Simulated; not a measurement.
# Sr2Cl3: which structure is lowest, part 2 of 4

2 trial structures of Sr2Cl3 are relaxed, then compared.

DFT PBE, scalar-relativistic, plane waves, PAW. Earlier steps stand in the parts before.

### Step 4. Relaxing cell and atoms (candidate A)

Contents of input.yaml:

```yaml
crystal:
  lattice:
    - [2.2495227002, 1.2987625365, 9.2374254515]
    - [-2.2495227002, 1.2987625365, 9.2374254515]
    - [0.0, -2.5975250731, 9.2374254515]
  atoms:
    - { symbol: Sr, position: [0.3964228176, 0.3964228176, 0.3964228176] }
    - { symbol: Sr, position: [0.6035771824, 0.6035771824, 0.6035771824] }
    - { symbol: Cl, position: [0.0, 0.0, 0.0] }
    - { symbol: Cl, position: [0.2221326179, 0.2221326179, 0.2221326179] }
    - { symbol: Cl, position: [0.7778673821, 0.7778673821, 0.7778673821] }
basis:
  ecutwfc: 420
kpoints:
  mp_grid: { grid: [12, 12, 12] }
hamiltonian:
  xc: pbe
scf:
  occupations: { method: gaussian, width: 0.1 }
output:
  forces: true
  stress: true
  eigenvalues: true
relax:
  adjacent_minimum: "off"
  f_tol: 0.01
  max_steps: 80
  cell: { stress_tol: 0.05 }
```

Launch:

```
> dft run input.yaml --threads 1 --pin off --max-ram 2560MiB --backend cpu --events-out ev --progress --plain --runs-dir out
```

Standard output:

```text
Warning: RAYON_NUM_THREADS=1 ignored (pool sized by the plan → 1); use --threads N
basis.fft_grid_basis auto: the FFT boxes are laid along the combinations [[1, 0, -1], [0, 1, -1], [0, 0, 1]] of the cell's own vectors, 4.499, 4.499 and 9.596 Å long. The dense box has 32×32×72 points. Along the cell's own vectors, as sized, it would have 72×72×72, 5.06 times as many. Of the 12 symmetry operations that the crystal satisfies within crystal.symmetry.tolerance (time reversal apart; of a slab, those that keep its plane) the dense box along the cell's own vectors carries 12, and the one as laid loses 8 of those. basis.fft_grid_basis: typed keeps the cell's own vectors: state it where this run's energies or levels are differenced outside the engine with another run's, or held beside a run that keeps those vectors.
Engine: dft, x86_64-unknown-linux-gnu
Pseudopotentials: kind: paw
Pseudopotential: Sr, paw, valence charge 10, recommended cutoff 420 eV (normal), Sr.paw
Pseudopotential: Cl, paw, valence charge 7, recommended cutoff 420 eV (normal), Cl.paw
Functional definition: PBE
  parameter kappa = 0.804
  parameter beta = 0.06672455060314922
  exchange = pbe_x(kappa = kappa, mu = beta*pi^2/3)
  correlation = pbe_c(beta = beta)
Crystal: 5 atoms, lattice volume = 161.928 Å³
Basis set: ecut = 420 eV, 3157 PW (Γ), FFT grids on a1−a3, a2−a3, a3, exchange–correlation on 64×64×144 points (8 copies of the dense FFT grid, shifted against one another)
Bands: 26, of which v1, the nominal top of the filled ones, is band 21 counted from 1 (20 counted from 0)
Symmetry: 12 space group operations
Space group: R-3m (ITA 166), of the structure as read, at distance tolerance 5.5e-5 Å
k-points: 189 of 1728
Non-local potential: Sr, projectors of the file, l = 0: 3, l = 1: 2, l = 2: 2
Non-local potential: Cl, projectors of the file, l = 0: 2, l = 1: 2, l = 2: 2
PAW form: soft (Blöchl's): semilocal exchange-correlation on the pseudo side does not see the compensation charge
PAW one-centre angular grid: Sr, 110 points (default); XC on 64 Gauss nodes
PAW one-centre angular grid: Cl, 110 points (default); XC on 64 Gauss nodes
Initial density: superposition of atomic densities (neutral atoms: chi_scale 0, normalization atom), corrected by the library's trained network
Initial wavefunctions: pseudopotential atomic-orbital guess
Functional: x = pbe(κ = 0.804, μ = 0.2195149727645171), c = pbe(β = 0.06672455060314922)
SCF iter   1: F=—  HF=-10337.144583 eV  |F-HF|=—  |Δ(HF+E_count)|=         —  Δρ=2.54e-3  dr2=3.63e-2  ethr=1.77e-3  ⟨swp⟩=11.4  Hψ=32272  notcnv=0
preconditioner: auto → LDOS  [metal: Δε(μ)=0.008 eV  Ē_g=7.363 eV  σ=0.100 eV  W_gap=0.05  n_scr=30 (ndim 8)  ℏωp=12.7 eV  f_vac=0.078  D(μ)=2.92/eV (n_scr^D=16)  β→1.0]
SCF iter   2: F=—  HF=-10337.140082 eV  |F-HF|=—  |Δ(HF+E_count)|=   4.50e-3  Δρ=1.46e-3  dr2=8.60e-3  ethr=8.84e-5  ⟨swp⟩=2.1  Hψ=9113  notcnv=0  defer=43
SCF iter   3: F=—  HF=-10337.140221 eV  |F-HF|=—  |Δ(HF+E_count)|=   1.39e-4  Δρ=1.08e-3  dr2=3.03e-3  ethr=2.10e-5  ⟨swp⟩=2.0  Hψ=7210  notcnv=0  defer=43
SCF iter   4: F=—  HF=-10337.139652 eV  |F-HF|=—  |Δ(HF+E_count)|=   5.69e-4  Δρ=1.94e-4  dr2=1.35e-4  ethr=7.40e-6  ⟨swp⟩=2.0  Hψ=7431  notcnv=0  defer=43
SCF iter   5: F=—  HF=-10337.139711 eV  |F-HF|=—  |Δ(HF+E_count)|=   5.93e-5  Δρ=1.01e-4  dr2=2.52e-5  ethr=3.28e-7  ⟨swp⟩=2.1  Hψ=7845  notcnv=0  defer=43
SCF iter   6: F=—  HF=-10337.139946 eV  |F-HF|=—  |Δ(HF+E_count)|=   2.35e-4  Δρ=2.92e-5  dr2=2.13e-6  ethr=6.14e-8  ⟨swp⟩=2.0  Hψ=6826  notcnv=0  defer=109
SCF iter   7: F=—  HF=-10337.139947 eV  |F-HF|=—  |Δ(HF+E_count)|=   1.40e-6  Δρ=9.61e-6  dr2=1.87e-7  ethr=5.20e-9  ⟨swp⟩=2.0  Hψ=6628  notcnv=0  defer=111
SCF iter   8: F=-10337.139947 eV  HF=-10337.139947 eV  |F-HF|=4.37e-9  |Δ(HF+E_count)|=   1.21e-7  Δρ=3.69e-6  dr2=2.37e-8  ethr=2.44e-10  ⟨swp⟩=12.3  Hψ=27445  notcnv=0
SCF 1 converged in 8 iterations: F = -10337.139947 eV  dr2 = 2.37e-8
relax step   1: F+E_penalty+E_count = -10337.13994749 eV  Δ(F+E_penalty+E_count) = +0.000e0 eV  max|allowed force component| = 1.877e-2 eV/Å  Δτ_max = 0.0000 Å  P = +0.131 GPa  Ω = 161.928 Å³  (8 SCF iters, dr2 threshold 1.00e-7 eV, accepted)
Crystal: 5 atoms, lattice volume = 164.709 Å³
Basis set: ecut = 420 eV, 3223 PW (Γ), FFT grids on a1−a3, a2−a3, a3, exchange–correlation on 64×64×144 points (8 copies of the dense FFT grid, shifted against one another)
Initial density: handed on by an earlier stage of this run
Initial wavefunctions: those handed on with the density
iter 1 solved again at ethr=4.94e-5 eV; its pass at ethr=3.10e-3 eV (dr2=2.02e-2 eV) is discarded
SCF iter   1: F=—  HF=-10337.148506 eV  |F-HF|=—  |Δ(HF+E_count)|=         —  Δρ=2.82e-3  dr2=1.95e-2  ethr=4.94e-5  ⟨swp⟩=1.9  Hψ=31969  notcnv=0
preconditioner: auto → LDOS  [metal: Δε(μ)=0.010 eV  Ē_g=7.416 eV  σ=0.100 eV  W_gap=0.06  n_scr=30 (ndim 8)  ℏωp=12.6 eV  f_vac=0.114  D(μ)=2.95/eV (n_scr^D=16)  β→1.0]
SCF iter   2: F=—  HF=-10337.146156 eV  |F-HF|=—  |Δ(HF+E_count)|=   2.35e-3  Δρ=2.23e-3  dr2=1.16e-2  ethr=4.76e-5  ⟨swp⟩=2.0  Hψ=8449  notcnv=0
SCF iter   3: F=—  HF=-10337.142361 eV  |F-HF|=—  |Δ(HF+E_count)|=   3.80e-3  Δρ=2.94e-4  dr2=1.72e-4  ethr=2.83e-5  ⟨swp⟩=2.0  Hψ=7913  notcnv=0
SCF iter   4: F=—  HF=-10337.142437 eV  |F-HF|=—  |Δ(HF+E_count)|=   7.66e-5  Δρ=1.05e-4  dr2=3.20e-5  ethr=4.21e-7  ⟨swp⟩=2.0  Hψ=8476  notcnv=0
SCF iter   5: F=—  HF=-10337.142681 eV  |F-HF|=—  |Δ(HF+E_count)|=   2.44e-4  Δρ=3.81e-5  dr2=2.97e-6  ethr=7.81e-8  ⟨swp⟩=2.0  Hψ=8270  notcnv=0
SCF iter   6: F=—  HF=-10337.142686 eV  |F-HF|=—  |Δ(HF+E_count)|=   4.51e-6  Δρ=1.26e-5  dr2=2.54e-7  ethr=7.24e-9  ⟨swp⟩=2.1  Hψ=8102  notcnv=0
SCF iter   7: F=-10337.142686 eV  HF=-10337.142686 eV  |F-HF|=6.06e-9  |Δ(HF+E_count)|=   2.46e-7  Δρ=4.88e-6  dr2=4.96e-8  ethr=2.49e-10  ⟨swp⟩=8.4  Hψ=25060  notcnv=0
SCF 2 converged in 7 iterations: F = -10337.142686 eV  dr2 = 4.96e-8
relax step   2: F+E_penalty+E_count = -10337.14268608 eV  Δ(F+E_penalty+E_count) = -2.739e-3 eV  max|allowed force component| = 3.263e-2 eV/Å  Δτ_max = 0.0698 Å  P = +0.173 GPa  Ω = 164.709 Å³  energy of the carried Pulay correction = -3.346e-5 eV  (7 SCF iters, dr2 threshold 1.02e-7 eV, accepted)
Crystal: 5 atoms, lattice volume = 166.051 Å³
Basis set: ecut = 420 eV, 3253 PW (Γ), FFT grids on a1−a3, a2−a3, a3, exchange–correlation on 64×64×144 points (8 copies of the dense FFT grid, shifted against one another)
iter 1 solved again at ethr=3.41e-6 eV; its pass at ethr=3.10e-3 eV (dr2=1.40e-3 eV) is discarded
SCF iter   1: F=—  HF=-10337.145200 eV  |F-HF|=—  |Δ(HF+E_count)|=         —  Δρ=5.39e-4  dr2=1.40e-3  ethr=3.41e-6  ⟨swp⟩=2.1  Hψ=33460  notcnv=0
preconditioner: auto → LDOS  [metal: Δε(μ)=0.009 eV  Ē_g=7.412 eV  σ=0.100 eV  W_gap=0.05  n_scr=30 (ndim 8)  ℏωp=12.6 eV  f_vac=0.116  D(μ)=2.95/eV (n_scr^D=16)  β→1.0]
SCF iter   2: F=—  HF=-10337.144987 eV  |F-HF|=—  |Δ(HF+E_count)|=   2.13e-4  Δρ=4.79e-4  dr2=5.85e-4  ethr=3.41e-6  ⟨swp⟩=2.0  Hψ=7005  notcnv=0
SCF iter   3: F=—  HF=-10337.144845 eV  |F-HF|=—  |Δ(HF+E_count)|=   1.42e-4  Δρ=1.16e-4  dr2=5.54e-5  ethr=1.43e-6  ⟨swp⟩=2.0  Hψ=7115  notcnv=0
SCF iter   4: F=—  HF=-10337.145088 eV  |F-HF|=—  |Δ(HF+E_count)|=   2.43e-4  Δρ=3.82e-5  dr2=6.36e-6  ethr=1.35e-7  ⟨swp⟩=2.0  Hψ=6176  notcnv=0
SCF iter   5: F=—  HF=-10337.145089 eV  |F-HF|=—  |Δ(HF+E_count)|=   7.81e-7  Δρ=1.79e-5  dr2=9.42e-7  ethr=1.55e-8  ⟨swp⟩=3.0  Hψ=8784  notcnv=0
SCF iter   6: F=-10337.145089 eV  HF=-10337.145089 eV  |F-HF|=6.61e-9  |Δ(HF+E_count)|=   1.01e-7  Δρ=4.42e-6  dr2=6.79e-8  ethr=9.77e-10  ⟨swp⟩=7.6  Hψ=24124  notcnv=0
SCF 3 converged in 6 iterations: F = -10337.145089 eV  dr2 = 6.79e-8
relax step   3: F+E_penalty+E_count = -10337.14508934 eV  Δ(F+E_penalty+E_count) = -2.403e-3 eV  max|allowed force component| = 1.741e-2 eV/Å  Δτ_max = 0.0122 Å  P = +0.104 GPa  Ω = 166.051 Å³  energy of the carried Pulay correction = -4.941e-5 eV  (6 SCF iters, dr2 threshold 4.01e-7 eV, accepted)
[... 12 lines left out ...]
relax step   4: F+E_penalty+E_count = -10337.14355379 eV  Δ(F+E_penalty+E_count) = +1.536e-3 eV  max|allowed force component| = 1.109e-1 eV/Å  Δτ_max = 0.0272 Å  P = -0.258 GPa  Ω = 168.963 Å³  energy of the carried Pulay correction = -8.355e-5 eV  (7 SCF iters, dr2 threshold 1.60e-7 eV, rejected (line search))
[... 15 lines left out ...]
relax step   5: F+E_penalty+E_count = -10337.14650237 eV  Δ(F+E_penalty+E_count) = -1.413e-3 eV  max|allowed force component| = 5.367e-3 eV/Å  Δτ_max = 0.0048 Å  P = +0.015 GPa  Ω = 167.111 Å³  energy of the carried Pulay correction = -6.190e-5 eV  (10 SCF iters, accepted)
[... 13 lines left out ...]
relax step   6: F+E_penalty+E_count = -10337.14800249 eV  Δ(F+E_penalty+E_count) = -1.500e-3 eV  max|allowed force component| = 7.597e-3 eV/Å  Δτ_max = 0.0404 Å  P = -0.041 GPa  Ω = 169.798 Å³  energy of the carried Pulay correction = -9.325e-5 eV  (8 SCF iters, dr2 threshold 2.41e-8 eV, accepted)
[... 11 lines left out ...]
relax step   7: F+E_penalty+E_count = -10337.14815602 eV  Δ(F+E_penalty+E_count) = -1.535e-4 eV  max|allowed force component| = 7.594e-3 eV/Å  Δτ_max = 0.0078 Å  P = +0.022 GPa  Ω = 169.446 Å³  energy of the carried Pulay correction = -8.916e-5 eV  (7 SCF iters, dr2 threshold 7.45e-9 eV, accepted)
[... 14 lines left out ...]
relax step   8: F+E_penalty+E_count = -10337.14843576 eV  Δ(F+E_penalty+E_count) = -2.797e-4 eV  max|allowed force component| = 1.607e-3 eV/Å  Δτ_max = 0.0279 Å  P = +0.008 GPa  Ω = 171.100 Å³  energy of the carried Pulay correction = -1.082e-4 eV  (10 SCF iters, accepted)
[... 13 lines left out ...]
relax step   9: F+E_penalty+E_count = -10337.14845037 eV  Δ(F+E_penalty+E_count) = -1.461e-5 eV  max|allowed force component| = 1.822e-3 eV/Å  Δτ_max = 0.0084 Å  P = +0.003 GPa  Ω = 171.637 Å³  energy of the carried Pulay correction = -1.144e-4 eV  (9 SCF iters, accepted)
Initial wavefunctions: pseudopotential atomic-orbital guess (no wavefunctions were taken with the density)
iter 1 solved again at ethr=1.16e-7 eV; its pass at ethr=3.10e-3 eV (dr2=4.77e-5 eV) is discarded
SCF iter   1: F=—  HF=-10337.148458 eV  |F-HF|=—  |Δ(HF+E_count)|=         —  Δρ=4.26e-5  dr2=3.29e-7  ethr=1.16e-7  ⟨swp⟩=5.2  Hψ=52054  notcnv=0
preconditioner: auto → LDOS  [metal: Δε(μ)=0.015 eV  Ē_g=7.402 eV  σ=0.100 eV  W_gap=0.09  n_scr=30 (ndim 8)  ℏωp=12.4 eV  f_vac=0.146  D(μ)=2.93/eV (n_scr^D=16)  β→1.0]
SCF iter   2: F=—  HF=-10337.148724 eV  |F-HF|=—  |Δ(HF+E_count)|=   2.66e-4  Δρ=3.11e-6  dr2=1.00e-8  ethr=8.02e-10  ⟨swp⟩=2.2  Hψ=9220  notcnv=0
SCF iter   3: F=—  HF=-10337.148724 eV  |F-HF|=—  |Δ(HF+E_count)|=   4.21e-9  Δρ=1.11e-6  dr2=2.31e-9  ethr=2.45e-11  ⟨swp⟩=2.1  Hψ=8852  notcnv=0
SCF iter   4: F=—  HF=-10337.148724 eV  |F-HF|=—  |Δ(HF+E_count)|=  3.31e-10  Δρ=2.16e-7  dr2=7.22e-11  ethr=5.65e-12  ⟨swp⟩=2.8  Hψ=8931  notcnv=0
SCF iter   5: F=-10337.148724 eV  HF=-10337.148724 eV  |F-HF|=3.64e-12  |Δ(HF+E_count)|=  3.64e-12  Δρ=6.08e-8  dr2=9.13e-12  ethr=1.00e-12  ⟨swp⟩=6.7  Hψ=21095  notcnv=0
SCF 10 converged in 5 iterations: F = -10337.148724 eV  dr2 = 9.13e-12
relax step  10: F+E_penalty+E_count = -10337.14872430 eV  Δ(F+E_penalty+E_count) = -2.739e-4 eV  max|allowed force component| = 1.829e-3 eV/Å  Δτ_max = 0.0000 Å  P = +0.006 GPa  Ω = 171.637 Å³  stress off target by 9.09e-3 GPa  SCF on the basis re-selected at this cell (its energy is not comparable with the rows above)  (5 SCF iters)
basis re-selected at this cell: Δ(F+E_penalty+E_count) = -2.739e-4 eV, ΔP = +0.003 GPa vs the last step (what re-selecting the basis moved, of the pressure what is left beyond the Pulay correction that the steps carried, after the strain that the cell walked since its last selection, with what the two solves' SCF thresholds leave and, on support functions, any second-order correction that the steps lacked; it is no measure of the basis error at this ecutwfc). This SCF's stress stands 9.09e-3 GPa from its target on what of the cell is left free (relax.cell.stress_tol is 5.00e-2 GPa) and its largest allowed force component is 1.83e-3 eV/Å (relax.f_tol is 1.00e-2 eV/Å): within both
SCF converged after 5 iterations
Free energy (F): -10337.148724 eV
Harris-Foulkes:  -10337.148724 eV  (|F-HF|=3.64e-12)
Internal energy: -10337.134096 eV  (E = F + TS)
E sigma→0 (E₀):  -10337.141410 eV
Entropy (-TS):   -0.014628 eV (-2.926 meV/atom)
Fermi energy:    6.591779 eV
--- Per-component energies (eV) ---
  E_band       = -334.333382
  E_kinetic    = 973.435635
  E_local      = -2657.658782  (includes V_loc(G=0)·N_el)
  E_nonlocal   = 488.768434
  E_hartree    = 811.880693
  E_xc         = -668.797264
  E_vxc        = -691.110554  (∫ρ·V_xc dr)
  E_paw        = -7366.938386  (= ΣΔE_a)
  E_vpaw       = -71.529734  (= ΣTr[D̂ρ^β])
  E_aug_tail   = 0.000267  (compensation charges beyond the density's cutoff)
  E_ewald      = -1917.824695
  E_smearing   = -0.014628  (= −TS)
  E_closure    = 0.000000  (closes the sum)
  Σ components = -10337.148724   (vs F -10337.148724, Δ=0.00e0)
--- Forces (eV/Å), atoms counted from 1 ---
  atom   1  Sr     0.00000000     0.00000000    -0.00182896
  atom   2  Sr     0.00000000    -0.00000000     0.00182896
  atom   3  Cl     0.00000000     0.00000000     0.00000000
  atom   4  Cl     0.00000000     0.00000000    -0.00113908
  atom   5  Cl     0.00000000    -0.00000000     0.00113908
  max |Σ_I F_I| component: 5.78e-19 eV/Å
--- Stress (GPa, compression-positive) ---
        0.004988       0.000000       0.000000
        0.000000       0.004988      -0.000000
        0.000000      -0.000000       0.009087
  P = ⅓ Tr σ = 0.0064 GPa (0.064 kbar)
--- Band table (eV; the first three rows and the last of 189) ---
  k-point 0: bands = ["-30.9263", "-30.9201", "-13.2428", "-13.0009", "-12.9300", "-12.9300", "-12.9203", "-12.9203", "-11.7295", "-10.8314", "-10.8063", "-0.6709", "-0.1956", "-0.1956", "0.4416", "0.6717", "0.6717", "0.8553", "0.8553", "1.1138", "5.7038", "7.4875", "7.5594", "7.5594", "8.2628", "8.6100"]
  k-point 1: bands = ["-30.9258", "-30.9197", "-13.2304", "-13.0168", "-12.9545", "-12.9333", "-12.9277", "-12.9213", "-11.7032", "-10.8229", "-10.8076", "-0.6627", "-0.2366", "-0.1925", "0.4953", "0.6634", "0.6767", "0.7833", "0.8408", "1.1024", "5.8516", "7.4143", "7.5103", "7.6418", "8.2876", "8.6200"]
  k-point 2: bands = ["-30.9243", "-30.9189", "-13.2006", "-13.0620", "-13.0281", "-12.9415", "-12.9247", "-12.9228", "-11.6500", "-10.8124", "-10.7921", "-0.6372", "-0.3358", "-0.1855", "0.6009", "0.6243", "0.6572", "0.6903", "0.8032", "1.0599", "6.2137", "7.2275", "7.5311", "7.8762", "8.3286", "8.5936"]
  k-point 188: bands = ["-30.9263", "-30.9201", "-13.2412", "-13.0035", "-12.9300", "-12.9300", "-12.9203", "-12.9203", "-11.7259", "-10.8637", "-10.7765", "-0.7051", "-0.1981", "-0.1981", "0.7031", "0.7031", "0.7621", "0.7956", "0.8256", "0.8256", "5.9857", "7.3188", "7.5329", "7.5329", "7.7756", "8.5951"]
--- Relaxed structure (9 steps of the walk, 8 accepted, 1 SCFs on fresh bases) ---
  F+E_penalty+E_count = -10337.14872430 eV   max|allowed force component| = 1.829e-3 eV/Å   (the final SCF, on the basis selected at the relaxed cell)
  cell:  # Å, volume = 171.6366 Å³
    - [2.247250481990729, 1.2974506706961626, 9.811069172240169]
    - [-2.247250481990729, 1.2974506706961626, 9.811069172240169]
    - [-6.187649084010483e-34, -2.5949013414454294, 9.811069172233145]
  atoms:
    - { symbol: Sr, position: [0.39282215214860194, 0.39282215214860194, 0.3928221521486019] }
    - { symbol: Sr, position: [0.6071778478513984, 0.6071778478513984, 0.6071778478513984] }
    - { symbol: Cl, position: [1.1893554185929846e-19, 1.1893554185929846e-19, 1.1893554185700903e-19] }
    - { symbol: Cl, position: [0.22816559275755527, 0.22816559275755527, 0.2281655927575552] }
    - { symbol: Cl, position: [0.7718344072424447, 0.7718344072424447, 0.7718344072424446] }
```

Wall time 3.7 min (1 thread of Intel Xeon 6975P-C (Granite Rapids), shared host); peak memory 0.9 GiB.

Step by step:

```
step  E - E(step 1) (eV/cell)  largest force component (eV/Å)  pressure (GPa)  volume (Å³)
   1                   0.0000                          0.0188            0.13       161.93
   2                  -0.0027                          0.0326            0.17       164.71
   3                  -0.0051                          0.0174            0.10       166.05
   4                  -0.0036                          0.1109           -0.26       168.96
   5                  -0.0066                          0.0054            0.02       167.11
   6                  -0.0081                          0.0076           -0.04       169.80
   7                  -0.0082                          0.0076            0.02       169.45
   8                  -0.0085                          0.0016            0.01       171.10
   9                  -0.0085                          0.0018            0.00       171.64
  10                  -0.0088                          0.0018            0.01       171.64
```

Step 1 is the start. Step 10 repeats the geometry before it on a plane-wave basis chosen anew for that cell, so its energy need not be comparable with the rows above. Step 4 was tried and not accepted.

Lengths and angles in the start's conventional setting:

|  | before | after | change |
| --- | --- | --- | --- |
| a (Å) | 4.499 | 4.495 | -0.1 % |
| b (Å) | 4.499 | 4.495 | -0.1 % |
| c (Å) | 27.712 | 29.433 | +6.2 % |
| volume (Å³/atom) | 32.39 | 34.33 | +6.0 % |
| shortest distance (Å) | 2.920 | 2.923 | +0.1 % |
| space group (0.01 Å) | R-3m | R-3m | same |

Forces and stress were held to the start's 12 operations: a distortion of lower symmetry was not tested.

### Step 5. Changed: ecutwfc 450 eV, xc r2scan, occupations.method tetrahedron, width left out

Contents of input.yaml:

```yaml
crystal:
  lattice:
    - [2.247250482, 1.2974506707, 9.8110691722]
    - [-2.247250482, 1.2974506707, 9.8110691722]
    - [0.0, -2.5949013414, 9.8110691722]
  atoms:
    - { symbol: Sr, position: [0.3928221521, 0.3928221521, 0.3928221521] }
    - { symbol: Sr, position: [0.6071778479, 0.6071778479, 0.6071778479] }
    - { symbol: Cl, position: [0.0, 0.0, 0.0] }
    - { symbol: Cl, position: [0.2281655928, 0.2281655928, 0.2281655928] }
    - { symbol: Cl, position: [0.7718344072, 0.7718344072, 0.7718344072] }
basis:
  ecutwfc: "450 eV"
kpoints:
  mp_grid: { grid: [12, 12, 12] }
hamiltonian:
  xc: r2scan
scf:
  occupations: { method: tetrahedron }
output:
  forces: true
  eigenvalues: true
  stress: true
```

Launch:

```
> dft run input.yaml --threads 1 --pin off --max-ram 2560MiB --backend cpu --events-out ev --progress --plain --runs-dir out
```

Standard output (excerpt; [...] marks lines left out):

```text
Warning: output.forces, output.stress, relax.cell or npt_langevin: where a Kohn–Sham band that disperses or a degenerate level is filled in part under the method tetrahedron, the forces or the stress that this run publishes need not agree with its energy (scf.occupations.method in the [...]
Warning: basis.ecutwfc = 450 eV is below the records' recommended 500 eV, and the density's cutoff is lower with it unless basis.ecutrho_ratio is high enough to keep the records' density cutoff: compare with a run at a higher cutoff
Warning: RAYON_NUM_THREADS=1 ignored (pool sized by the plan → 1); use --threads N
[...]
Pseudopotentials: kind: paw
[...]
Free energy (F): -10372.323066 eV
[...]
E sigma→0 (E₀):  -10372.323066 eV
Fermi energy:    6.794016 eV
[...]
--- Forces (eV/Å), atoms counted from 1 ---
  atom   1  Sr     0.00000000     0.00000000    -0.02140796
  atom   2  Sr     0.00000000    -0.00000000     0.02140796
  atom   3  Cl     0.00000000    -0.00000000     0.00000000
  atom   4  Cl     0.00000000    -0.00000000     0.02899477
  atom   5  Cl     0.00000000     0.00000000    -0.02899477
[...]
--- Stress (GPa, compression-positive) ---
       -0.763304       0.000000       0.000000
        0.000000      -0.763304       0.000000
        0.000000       0.000000      -0.592844
  P = ⅓ Tr σ = -0.7065 GPa (-7.065 kbar)
--- Band table (eV; the first three rows and the last of 189) ---
[... band rows left out ...]
[...]
```

Run time: 43 s. Hardware: 1 thread of Intel Xeon 6975P-C (Granite Rapids), shared host; peak memory 1.1 GiB.

| run | ending | energy change | pressure (GPa) | gap (eV) | force (eV/Å) | cycles | time |
| --- | --- | --- | --- | --- | --- | --- | --- |
| step 4 | converged | - | 0.0 | 0.00 | 0.00 | - | 3.7 min |
| variant | converged | not comparable | -0.7 | 0.00 | 0.03 | 10 | 43 s |

After a change of functional the difference of the totals has no physical meaning; the pressure goes from 0.0 to -0.7 GPa and the largest force goes from 0.00 to 0.03 eV/Å. The cutoff and smearing changed too. The cutoff is under what these potentials recommend, as the log warns, so basis error is mixed in.

### Step 6. Candidate B: Ga3Ni2 type (P-3m1, No. 164)

It takes space group P-3m1 (No. 164, trigonal). Conventional cell: a = 5.081 Å, b = 5.081 Å, c = 6.135 Å, α = 90.00°, β = 90.00°, γ = 120.00°. Around Sr (site symmetry 3m) lie 8 Cl at 2.99 to 3.27 Å and 3 Sr at 3.39 Å. Around Cl (site symmetry -3m) lie 6 Sr at 3.05 Å. Cl (site symmetry 3m) is surrounded by 5 Sr at 2.99 to 3.27 Å.

```
CELL_PARAMETERS angstrom
5.08130 0.00000 0.00000
-2.54065 4.40053 0.00000
0.00000 0.00000 6.13520
ATOMIC_POSITIONS crystal
Sr 0.33333 0.66667 0.13800
Sr 0.66667 0.33333 0.86200
Cl 0.00000 0.00000 0.00000
Cl 0.33333 0.66667 0.62500
Cl 0.66667 0.33333 0.37500
```

(Continued in part 3 of 4.)
